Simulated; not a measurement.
# InAsS3: what a guessed cell relaxes into, part 2 of 4

Where does this trial cell of InAsS3 go when cell and atoms are let free?

DFT PBE, scalar-relativistic, plane waves, PAW.

## (3) Rough relaxation on the coarse mesh

File input.yaml:

```yaml
crystal:
  lattice:
    - [-2.31420147, 2.31420147, 5.38450442]
    - [2.31420147, -2.31420147, 5.38450442]
    - [2.31420147, 2.31420147, -5.38450442]
  atoms:
    - { symbol: In, position: [0.00438066, 0.00438066, 0.0] }
    - { symbol: As, position: [0.66168272, 0.66168272, 0.0] }
    - { symbol: S, position: [0.42685589, 0.42685589, 0.0] }
    - { symbol: S, position: [0.26104037, 0.76104037, 0.5] }
    - { symbol: S, position: [0.76104037, 0.26104037, 0.5] }
basis:
  ecutwfc: 420
kpoints:
  mp_grid: { grid: [6, 6, 6] }
hamiltonian:
  xc: pbe
scf:
  occupations: { method: gaussian, width: 0.1 }
  lower_state_search: "off"
output:
  forces: true
  stress: true
  eigenvalues: true
relax:
  adjacent_minimum: "off"
  f_tol: 0.04
  max_steps: 70
  cell: { stress_tol: 0.4 }
```

Run with:

```bash
$ dft run input.yaml --threads 1 --pin off --max-ram 2560MiB --backend cpu --events-out ev --progress --plain --runs-dir out
```

Standard output:

```text
Warning: RAYON_NUM_THREADS=1 ignored (pool sized by the plan → 1); use --threads N
Engine: dft, x86_64-unknown-linux-gnu
Pseudopotentials: kind: paw
Pseudopotential: In, paw, valence charge 13, recommended cutoff 420 eV (normal), In.paw
Pseudopotential: As, paw, valence charge 15, recommended cutoff 420 eV (normal), As.paw
Pseudopotential: S, paw, valence charge 6, recommended cutoff 420 eV (normal), S.paw
Functional definition: PBE
  parameter kappa = 0.804
  parameter beta = 0.06672455060314922
  exchange = pbe_x(kappa = kappa, mu = beta*pi^2/3)
  correlation = pbe_c(beta = beta)
Crystal: 5 atoms, lattice volume = 115.347 Å³
Basis set: ecut = 420 eV, 2257 PW (Γ), exchange–correlation on 90×90×90 points (8 copies of the dense FFT grid, shifted against one another)
Bands: 28, of which v1, the nominal top of the filled ones, is band 23 counted from 1 (22 counted from 0)
Symmetry: 8 space group operations
Space group: I4mm (ITA 107), of the structure as read, at distance tolerance 4.9e-5 Å
k-points: 30 of 216 (time reversal used)
Non-local potential: In, projectors of the file, l = 0: 2, l = 1: 2, l = 2: 2, l = 3: 2
Non-local potential: As, projectors of the file, l = 0: 2, l = 1: 2, l = 2: 3, l = 3: 1
Non-local potential: S, projectors of the file, l = 0: 2, l = 1: 2, l = 2: 2
PAW form: soft (Blöchl's): semilocal exchange-correlation on the pseudo side does not see the compensation charge
PAW one-centre angular grid: In, 590 points (default); XC on 64 Gauss nodes
PAW one-centre angular grid: As, 590 points (default); XC on 64 Gauss nodes
PAW one-centre angular grid: S, 110 points (default); XC on 64 Gauss nodes
Initial density: superposition of atomic densities (neutral atoms: chi_scale 0, normalization atom), corrected by the library's trained network
Initial wavefunctions: pseudopotential atomic-orbital guess
Functional: x = pbe(κ = 0.804, μ = 0.2195149727645171), c = pbe(β = 0.06672455060314922)
SCF iter   1: F=—  HF=-13158.240362 eV  |F-HF|=—  |Δ(HF+E_count)|=         —  Δρ=5.05e-3  dr2=5.97e-2  ethr=1.77e-3  ⟨swp⟩=6.7  Hψ=3732  notcnv=0
preconditioner: auto → Kerker (q_TF=auto, 2.341 Å⁻¹)  [metal: Δε(μ)=0.023 eV  Ē_g=10.119 eV  σ=0.100 eV  W_gap=0.13  n_scr=32 (ndim 8)  ℏωp=20.7 eV  f_vac=0.000  D(μ)=4.83/eV (n_scr^D=36)]
SCF iter   2: F=—  HF=-13158.231128 eV  |F-HF|=—  |Δ(HF+E_count)|=   9.23e-3  Δρ=2.55e-3  dr2=1.96e-2  ethr=1.30e-4  ⟨swp⟩=1.0  Hψ=1080  notcnv=0
SCF iter   3: F=—  HF=-13158.228180 eV  |F-HF|=—  |Δ(HF+E_count)|=   2.95e-3  Δρ=6.31e-4  dr2=9.25e-4  ethr=4.27e-5  ⟨swp⟩=2.5  Hψ=1086  notcnv=0
SCF iter   4: F=—  HF=-13158.228037 eV  |F-HF|=—  |Δ(HF+E_count)|=   1.43e-4  Δρ=2.36e-4  dr2=1.72e-4  ethr=2.01e-6  ⟨swp⟩=2.4  Hψ=1277  notcnv=0
SCF iter   5: F=—  HF=-13158.228017 eV  |F-HF|=—  |Δ(HF+E_count)|=   1.98e-5  Δρ=1.05e-4  dr2=1.46e-5  ethr=3.74e-7  ⟨swp⟩=2.4  Hψ=1499  notcnv=0
SCF iter   6: F=—  HF=-13158.228069 eV  |F-HF|=—  |Δ(HF+E_count)|=   5.21e-5  Δρ=3.79e-5  dr2=3.20e-6  ethr=3.18e-8  ⟨swp⟩=2.0  Hψ=1509  notcnv=0
SCF iter   7: F=—  HF=-13158.228068 eV  |F-HF|=—  |Δ(HF+E_count)|=   1.29e-6  Δρ=1.86e-5  dr2=5.79e-7  ethr=6.95e-9  ⟨swp⟩=2.0  Hψ=1500  notcnv=0
SCF iter   8: F=-13158.228068 eV  HF=-13158.228068 eV  |F-HF|=3.14e-8  |Δ(HF+E_count)|=   1.86e-7  Δρ=5.28e-6  dr2=4.58e-8  ethr=2.17e-10  ⟨swp⟩=3.9  Hψ=3611  notcnv=0
SCF 1 converged in 8 iterations: F = -13158.228068 eV  dr2 = 4.58e-8
relax step   1: F+E_penalty+E_count = -13158.22806799 eV  Δ(F+E_penalty+E_count) = +0.000e0 eV  max|allowed force component| = 2.150e0 eV/Å  Δτ_max = 0.0000 Å  P = -2.349 GPa  Ω = 115.347 Å³  (8 SCF iters, dr2 threshold 1.00e-7 eV, accepted)
Crystal: 5 atoms, lattice volume = 114.643 Å³
Initial density: handed on by an earlier stage of this run
Initial wavefunctions: those handed on with the density
iter 1 solved again at ethr=1.67e-4 eV; its pass at ethr=3.10e-3 eV (dr2=7.70e-2 eV) is discarded
SCF iter   1: F=—  HF=-13158.922825 eV  |F-HF|=—  |Δ(HF+E_count)|=         —  Δρ=8.77e-3  dr2=7.17e-2  ethr=1.67e-4  ⟨swp⟩=1.0  Hψ=4210  notcnv=0
preconditioner: auto → Kerker (q_TF=auto, 2.343 Å⁻¹)  [metal: Δε(μ)=0.040 eV  Ē_g=10.392 eV  σ=0.100 eV  W_gap=0.22  n_scr=32 (ndim 8)  ℏωp=20.8 eV  f_vac=0.000  D(μ)=2.58/eV (n_scr^D=14)]
SCF iter   2: F=—  HF=-13158.913411 eV  |F-HF|=—  |Δ(HF+E_count)|=   9.41e-3  Δρ=4.77e-3  dr2=2.22e-2  ethr=1.56e-4  ⟨swp⟩=1.0  Hψ=840  notcnv=0
SCF iter   3: F=—  HF=-13158.909923 eV  |F-HF|=—  |Δ(HF+E_count)|=   3.49e-3  Δρ=5.53e-4  dr2=6.16e-4  ethr=4.83e-5  ⟨swp⟩=2.7  Hψ=1219  notcnv=0
SCF iter   4: F=—  HF=-13158.909864 eV  |F-HF|=—  |Δ(HF+E_count)|=   5.82e-5  Δρ=2.42e-4  dr2=1.24e-4  ethr=1.34e-6  ⟨swp⟩=2.0  Hψ=1347  notcnv=0
SCF iter   5: F=—  HF=-13158.909867 eV  |F-HF|=—  |Δ(HF+E_count)|=   2.35e-6  Δρ=9.98e-5  dr2=1.91e-5  ethr=2.70e-7  ⟨swp⟩=2.1  Hψ=1453  notcnv=0
SCF iter   6: F=—  HF=-13158.909871 eV  |F-HF|=—  |Δ(HF+E_count)|=   3.91e-6  Δρ=3.36e-5  dr2=1.61e-6  ethr=4.16e-8  ⟨swp⟩=2.2  Hψ=1155  notcnv=0
SCF iter   7: F=-13158.909872 eV  HF=-13158.909872 eV  |F-HF|=8.32e-8  |Δ(HF+E_count)|=   9.91e-7  Δρ=9.89e-6  dr2=1.82e-7  ethr=1.09e-9  ⟨swp⟩=5.4  Hψ=3526  notcnv=0
SCF 2 converged in 7 iterations: F = -13158.909872 eV  dr2 = 1.82e-7
relax step   2: F+E_penalty+E_count = -13158.90987182 eV  Δ(F+E_penalty+E_count) = -6.818e-1 eV  max|allowed force component| = 2.353e0 eV/Å  Δτ_max = 0.1949 Å  P = -2.079 GPa  Ω = 114.643 Å³  energy of the carried Pulay correction = +7.419e-5 eV  (7 SCF iters, dr2 threshold 5.00e-7 eV, accepted)
Crystal: 5 atoms, lattice volume = 116.050 Å³
Basis set: ecut = 420 eV, 2275 PW (Γ), exchange–correlation on 90×90×90 points (8 copies of the dense FFT grid, shifted against one another)
iter 1 solved again at ethr=1.05e-4 eV; its pass at ethr=3.10e-3 eV (dr2=4.85e-2 eV) is discarded
SCF iter   1: F=—  HF=-13159.414885 eV  |F-HF|=—  |Δ(HF+E_count)|=         —  Δρ=7.75e-3  dr2=4.68e-2  ethr=1.05e-4  ⟨swp⟩=1.0  Hψ=4644  notcnv=0
preconditioner: auto → Kerker (q_TF=auto, 2.338 Å⁻¹)  [metal: Δε(μ)=0.006 eV  Ē_g=10.645 eV  σ=0.100 eV  W_gap=0.04  n_scr=32 (ndim 8)  ℏωp=20.7 eV  f_vac=0.000  D(μ)=1.54/eV (n_scr^D=10)]
SCF iter   2: F=—  HF=-13159.408148 eV  |F-HF|=—  |Δ(HF+E_count)|=   6.74e-3  Δρ=4.29e-3  dr2=1.29e-2  ethr=1.02e-4  ⟨swp⟩=1.0  Hψ=840  notcnv=0
SCF iter   3: F=—  HF=-13159.406434 eV  |F-HF|=—  |Δ(HF+E_count)|=   1.71e-3  Δρ=6.67e-4  dr2=8.52e-4  ethr=2.81e-5  ⟨swp⟩=2.0  Hψ=1162  notcnv=0
SCF iter   4: F=—  HF=-13159.406379 eV  |F-HF|=—  |Δ(HF+E_count)|=   5.46e-5  Δρ=2.66e-4  dr2=1.57e-4  ethr=1.85e-6  ⟨swp⟩=2.0  Hψ=1489  notcnv=0
SCF iter   5: F=—  HF=-13159.406436 eV  |F-HF|=—  |Δ(HF+E_count)|=   5.73e-5  Δρ=1.18e-4  dr2=3.56e-5  ethr=3.41e-7  ⟨swp⟩=2.0  Hψ=1427  notcnv=0
SCF iter   6: F=—  HF=-13159.406439 eV  |F-HF|=—  |Δ(HF+E_count)|=   2.24e-6  Δρ=4.94e-5  dr2=5.24e-6  ethr=7.74e-8  ⟨swp⟩=2.0  Hψ=1521  notcnv=0
SCF iter   7: F=—  HF=-13159.406441 eV  |F-HF|=—  |Δ(HF+E_count)|=   1.98e-6  Δρ=1.75e-5  dr2=7.18e-7  ethr=1.14e-8  ⟨swp⟩=2.6  Hψ=1408  notcnv=0
SCF iter   8: F=-13159.406441 eV  HF=-13159.406441 eV  |F-HF|=3.53e-10  |Δ(HF+E_count)|=   2.66e-7  Δρ=5.07e-6  dr2=6.03e-8  ethr=1.09e-9  ⟨swp⟩=5.1  Hψ=3271  notcnv=0
SCF 3 converged in 8 iterations: F = -13159.406441 eV  dr2 = 6.03e-8
relax step   3: F+E_penalty+E_count = -13159.40644097 eV  Δ(F+E_penalty+E_count) = -4.966e-1 eV  max|allowed force component| = 1.184e0 eV/Å  Δτ_max = 0.1946 Å  P = -1.136 GPa  Ω = 116.050 Å³  energy of the carried Pulay correction = -7.361e-5 eV  (8 SCF iters, dr2 threshold 5.00e-7 eV, accepted)
[... from here on, the SCF cycles and remarks between the steps are left out ...]
relax step   4: F+E_penalty+E_count = -13159.53541242 eV  Δ(F+E_penalty+E_count) = -1.290e-1 eV  max|allowed force component| = 1.386e0 eV/Å  Δτ_max = 0.1917 Å  P = +2.335 GPa  Ω = 116.827 Å³  energy of the carried Pulay correction = -1.544e-4 eV  (7 SCF iters, dr2 threshold 5.00e-7 eV, accepted)
relax step   5: F+E_penalty+E_count = -13159.64400053 eV  Δ(F+E_penalty+E_count) = -1.086e-1 eV  max|allowed force component| = 2.081e-1 eV/Å  Δτ_max = 0.0817 Å  P = -0.040 GPa  Ω = 121.950 Å³  energy of the carried Pulay correction = -6.742e-4 eV  (6 SCF iters, dr2 threshold 5.00e-7 eV, accepted)
relax step   6: F+E_penalty+E_count = -13159.66677008 eV  Δ(F+E_penalty+E_count) = -2.277e-2 eV  max|allowed force component| = 1.965e-1 eV/Å  Δτ_max = 0.0479 Å  P = -0.137 GPa  Ω = 124.389 Å³  energy of the carried Pulay correction = -9.139e-4 eV  (6 SCF iters, dr2 threshold 5.00e-7 eV, accepted)
relax step   7: F+E_penalty+E_count = -13159.68885845 eV  Δ(F+E_penalty+E_count) = -2.209e-2 eV  max|allowed force component| = 1.823e-1 eV/Å  Δτ_max = 0.0820 Å  P = -0.055 GPa  Ω = 128.076 Å³  energy of the carried Pulay correction = -1.267e-3 eV  (7 SCF iters, dr2 threshold 5.00e-7 eV, accepted)
relax step   8: F+E_penalty+E_count = -13159.72464216 eV  Δ(F+E_penalty+E_count) = -3.578e-2 eV  max|allowed force component| = 1.438e-1 eV/Å  Δτ_max = 0.1901 Å  P = +0.185 GPa  Ω = 131.002 Å³  energy of the carried Pulay correction = -1.540e-3 eV  (8 SCF iters, dr2 threshold 5.00e-7 eV, accepted)
relax step   9: F+E_penalty+E_count = -13159.80387724 eV  Δ(F+E_penalty+E_count) = -7.924e-2 eV  max|allowed force component| = 3.457e-1 eV/Å  Δτ_max = 0.1950 Å  P = +0.213 GPa  Ω = 134.658 Å³  energy of the carried Pulay correction = -1.872e-3 eV  (7 SCF iters, dr2 threshold 5.00e-7 eV, accepted)
relax step  10: F+E_penalty+E_count = -13159.89532817 eV  Δ(F+E_penalty+E_count) = -9.145e-2 eV  max|allowed force component| = 2.860e-1 eV/Å  Δτ_max = 0.1999 Å  P = +0.990 GPa  Ω = 137.259 Å³  energy of the carried Pulay correction = -2.102e-3 eV  (7 SCF iters, dr2 threshold 5.00e-7 eV, accepted)
relax step  11: F+E_penalty+E_count = -13159.92383195 eV  Δ(F+E_penalty+E_count) = -2.850e-2 eV  max|allowed force component| = 1.345e-1 eV/Å  Δτ_max = 0.0788 Å  P = +0.432 GPa  Ω = 137.296 Å³  energy of the carried Pulay correction = -2.106e-3 eV  (7 SCF iters, dr2 threshold 5.00e-7 eV, accepted)
relax step  12: F+E_penalty+E_count = -13159.92731948 eV  Δ(F+E_penalty+E_count) = -3.488e-3 eV  max|allowed force component| = 7.513e-2 eV/Å  Δτ_max = 0.0106 Å  P = -0.014 GPa  Ω = 138.615 Å³  energy of the carried Pulay correction = -2.221e-3 eV  (5 SCF iters, dr2 threshold 5.00e-7 eV, accepted)
relax step  13: F+E_penalty+E_count = -13159.92777957 eV  Δ(F+E_penalty+E_count) = -4.601e-4 eV  max|allowed force component| = 3.590e-2 eV/Å  Δτ_max = 0.0224 Å  P = -0.016 GPa  Ω = 140.103 Å³  energy of the carried Pulay correction = -2.349e-3 eV  (6 SCF iters, dr2 threshold 3.53e-7 eV, accepted)
Basis set: ecut = 420 eV, 2741 PW (Γ), exchange–correlation on 96×96×96 points (8 copies of the dense FFT grid, shifted against one another)
Initial wavefunctions: pseudopotential atomic-orbital guess (no wavefunctions were taken with the density)
iter 1 solved again at ethr=1.57e-7 eV; its pass at ethr=3.10e-3 eV (dr2=7.24e-5 eV) is discarded
SCF iter   1: F=—  HF=-13159.937020 eV  |F-HF|=—  |Δ(HF+E_count)|=         —  Δρ=2.39e-4  dr2=1.16e-5  ethr=1.57e-7  ⟨swp⟩=3.0  Hψ=5972  notcnv=0
preconditioner: auto → LDOS  [insulator: Δε(μ)=0.332 eV  Ē_g=11.055 eV  σ=0.100 eV  W_gap=0.71  n_scr=32 (ndim 8)  ℏωp=18.8 eV  f_vac=0.151  D(μ)=1.12/eV (n_scr^D=2)  ε∞_Penn≈3.9  β→1.0]
SCF iter   2: F=—  HF=-13159.937135 eV  |F-HF|=—  |Δ(HF+E_count)|=   1.16e-4  Δρ=2.47e-5  dr2=1.82e-6  ethr=2.52e-8  ⟨swp⟩=2.0  Hψ=1534  notcnv=0
SCF iter   3: F=—  HF=-13159.937144 eV  |F-HF|=—  |Δ(HF+E_count)|=   8.59e-6  Δρ=2.06e-5  dr2=1.65e-6  ethr=3.95e-9  ⟨swp⟩=2.0  Hψ=1535  notcnv=0
SCF iter   4: F=—  HF=-13159.937143 eV  |F-HF|=—  |Δ(HF+E_count)|=   4.72e-7  Δρ=6.08e-6  dr2=9.45e-8  ethr=3.58e-9  ⟨swp⟩=2.0  Hψ=1069  notcnv=0
SCF iter   5: F=—  HF=-13159.937143 eV  |F-HF|=—  |Δ(HF+E_count)|=   9.90e-8  Δρ=1.55e-6  dr2=3.57e-9  ethr=2.05e-10  ⟨swp⟩=2.0  Hψ=1513  notcnv=0
SCF iter   6: F=-13159.937143 eV  HF=-13159.937143 eV  |F-HF|=2.46e-10  |Δ(HF+E_count)|=   4.94e-9  Δρ=3.93e-7  dr2=3.23e-10  ethr=6.96e-12  ⟨swp⟩=4.8  Hψ=3342  notcnv=0
SCF 14 converged in 6 iterations: F = -13159.937143 eV  dr2 = 3.23e-10
relax step  14: F+E_penalty+E_count = -13159.93714318 eV  Δ(F+E_penalty+E_count) = -9.364e-3 eV  max|allowed force component| = 3.531e-2 eV/Å  Δτ_max = 0.0000 Å  P = +0.087 GPa  Ω = 140.103 Å³  stress off target by 1.72e-1 GPa  SCF on the basis re-selected at this cell (its energy is not comparable with the rows above)  (6 SCF iters)
basis re-selected at this cell: Δ(F+E_penalty+E_count) = -9.364e-3 eV, ΔP = +0.103 GPa vs the last step (what re-selecting the basis moved, of the pressure what is left beyond the Pulay correction that the steps carried, after the strain that the cell walked since its last selection, with what the two solves' SCF thresholds leave and, on support functions, any second-order correction that the steps lacked; it is no measure of the basis error at this ecutwfc). The dense FFT grid was sized anew with the basis: this SCF ran on 48×48×48 points, the steps before it on 45×45×45, so part of this shift can come from that change (see relax.cell in the input reference). This SCF's stress stands 1.72e-1 GPa from its target on what of the cell is left free (relax.cell.stress_tol is 4.00e-1 GPa) and its largest allowed force component is 3.53e-2 eV/Å (relax.f_tol is 4.00e-2 eV/Å): within both
SCF converged after 6 iterations
Free energy (F): -13159.937143 eV
Harris-Foulkes:  -13159.937143 eV  (|F-HF|=2.46e-10)
Internal energy: -13159.931557 eV  (E = F + TS)
E sigma→0 (E₀):  -13159.934350 eV
Entropy (-TS):   -0.005586 eV (-1.117 meV/atom)
Fermi energy:    4.337464 eV
--- Per-component energies (eV) ---
  E_band       = -449.691489
  E_kinetic    = 659.507272
  E_local      = -5022.855243  (includes V_loc(G=0)·N_el)
  E_nonlocal   = -215.132654
  E_hartree    = 2325.738503
  E_xc         = -582.849377
  E_vxc        = -436.600065  (∫ρ·V_xc dr)
  E_paw        = -7790.883391  (= ΣΔE_a)
  E_vpaw       = -86.087389  (= ΣTr[D̂ρ^β])
  E_aug_tail   = 0.000040  (compensation charges beyond the density's cutoff)
  E_ewald      = -2533.456707
  E_smearing   = -0.005586  (= −TS)
  E_closure    = 0.000000  (closes the sum)
  Σ components = -13159.937143   (vs F -13159.937143, Δ=0.00e0)
--- Forces (eV/Å), atoms counted from 1 ---
  atom   1  In    -0.00000000     0.00000000    -0.01827406
  atom   2  As     0.00000000     0.00000000    -0.02660483
  atom   3  S     -0.00000000     0.00000000     0.03530598
  atom   4  S      0.00000000    -0.00000000     0.00478551
  atom   5  S     -0.00000000     0.00000000     0.00478551
  max |Σ_I F_I| component: 1.89e-6 eV/Å
--- Stress (GPa, compression-positive) ---
        0.044835       0.000000       0.000000
        0.000000       0.044835       0.000000
        0.000000      -0.000000       0.172275
  P = ⅓ Tr σ = 0.0873 GPa (0.873 kbar)
--- Band table (eV; the first three rows and the last of 30) ---
  k-point 0: bands = ["-32.1761", "-32.1726", "-32.1286", "-32.1175", "-32.1175", "-10.6309", "-9.8310", "-9.7028", "-9.7028", "-9.6547", "-9.6382", "-7.7988", "-7.0723", "-3.6346", "-1.6000", "-1.6000", "-0.1304", "2.0591", "2.5928", "2.5928", "3.0000", "3.1627", "3.1627", "4.0420", "7.0037", "8.4517", "8.4517", "8.9530"]
  k-point 1: bands = ["-32.1759", "-32.1727", "-32.1286", "-32.1175", "-32.1175", "-10.4296", "-9.8307", "-9.7000", "-9.6991", "-9.6659", "-9.6088", "-7.8258", "-7.3861", "-4.3877", "-1.2433", "-0.8450", "0.6412", "1.0416", "2.0862", "2.3073", "2.8761", "3.1655", "3.6156", "4.8383", "7.5222", "8.0710", "8.5536", "8.9737"]
  k-point 2: bands = ["-32.1757", "-32.1727", "-32.1285", "-32.1175", "-32.1175", "-10.0354", "-9.8341", "-9.7363", "-9.6855", "-9.6750", "-9.3862", "-7.9402", "-7.8908", "-5.3505", "-1.3656", "-0.2409", "0.5143", "1.4306", "2.1368", "3.0116", "3.3410", "3.5578", "3.7619", "4.8568", "7.0272", "7.3092", "8.3899", "9.4281"]
  k-point 29: bands = ["-32.1761", "-32.1726", "-32.1286", "-32.1175", "-32.1175", "-10.6056", "-9.8313", "-9.7027", "-9.7027", "-9.6547", "-9.6342", "-7.9068", "-7.0728", "-3.4275", "-1.6189", "-1.6189", "-0.0257", "1.5457", "2.6322", "2.6322", "3.0474", "3.2633", "3.2633", "4.1700", "7.2598", "7.9831", "7.9831", "9.4132"]
--- Relaxed structure (13 steps of the walk, 13 accepted, 1 SCFs on fresh bases) ---
  F+E_penalty+E_count = -13159.93714318 eV   max|allowed force component| = 3.531e-2 eV/Å   (the final SCF, on the basis selected at the relaxed cell)
  cell:  # Å, volume = 140.1031 Å³
    - [-2.3850054669860565, 2.3850054669860565, 6.1575630231756895]
    - [2.3850054669860565, -2.3850054669860565, 6.1575630231756895]
    - [2.3850054669860565, 2.3850054669860565, -6.1575630231756895]
  atoms:
    - { symbol: In, position: [0.09186951449241637, 0.09186951449241637, 2.3617496687554276e-33] }
    - { symbol: As, position: [0.6443212702449178, 0.6443212702449178, -2.4462306764602277e-33] }
    - { symbol: S, position: [0.4723840835969017, 0.4723840835969017, 1.2789272607072667e-33] }
    - { symbol: S, position: [0.20321257083288216, 0.703212570832882, 0.5] }
    - { symbol: S, position: [0.703212570832882, 0.20321257083288216, 0.5] }
```

Wall time 3.8 min (1 thread of Intel Xeon at 2.70GHz, shared host); peak memory 0.49 GiB.

The steps of the relaxation:

```
step  E - E(step 1) (eV/cell)  largest force component (eV/Å)  pressure (GPa)  volume (Å³)
   1                   0.0000                          2.1500           -2.35       115.35
   2                  -0.6818                          2.3532           -2.08       114.64
   3                  -1.1784                          1.1845           -1.14       116.05
   4                  -1.3073                          1.3856            2.34       116.83
   5                  -1.4159                          0.2081           -0.04       121.95
   6                  -1.4387                          0.1965           -0.14       124.39
   7                  -1.4608                          0.1823           -0.06       128.08
   8                  -1.4966                          0.1438            0.18       131.00
   9                  -1.5758                          0.3457            0.21       134.66
  10                  -1.6673                          0.2860            0.99       137.26
  11                  -1.6958                          0.1345            0.43       137.30
  12                  -1.6993                          0.0751           -0.01       138.62
  13                  -1.6997                          0.0359           -0.02       140.10
  14                  -1.7091                          0.0353            0.09       140.10
```

Step 1 is the start. Step 14 repeats the geometry before it on a plane-wave basis chosen anew for that cell, so its energy need not be comparable with the rows above.

Lengths and angles in the start's conventional setting:

|  | before | after | change |
| --- | --- | --- | --- |
| a (Å) | 4.628 | 4.770 | +3.1 % |
| b (Å) | 4.628 | 4.770 | +3.1 % |
| c (Å) | 10.769 | 12.315 | +14.4 % |
| volume (Å³/atom) | 23.07 | 28.02 | +21.5 % |
| shortest distance (Å) | 2.529 | 2.117 | -16.3 % |
| space group (0.01 Å) | I4mm | I4mm | same |

The end holds layers, chains or molecules that no bond joins, and this functional has no dispersion term, so the space between them comes out too large.

The run keeps the 8 symmetry operations of the start, so it could not have lowered the symmetry.

(Continued in part 3 of 4.)
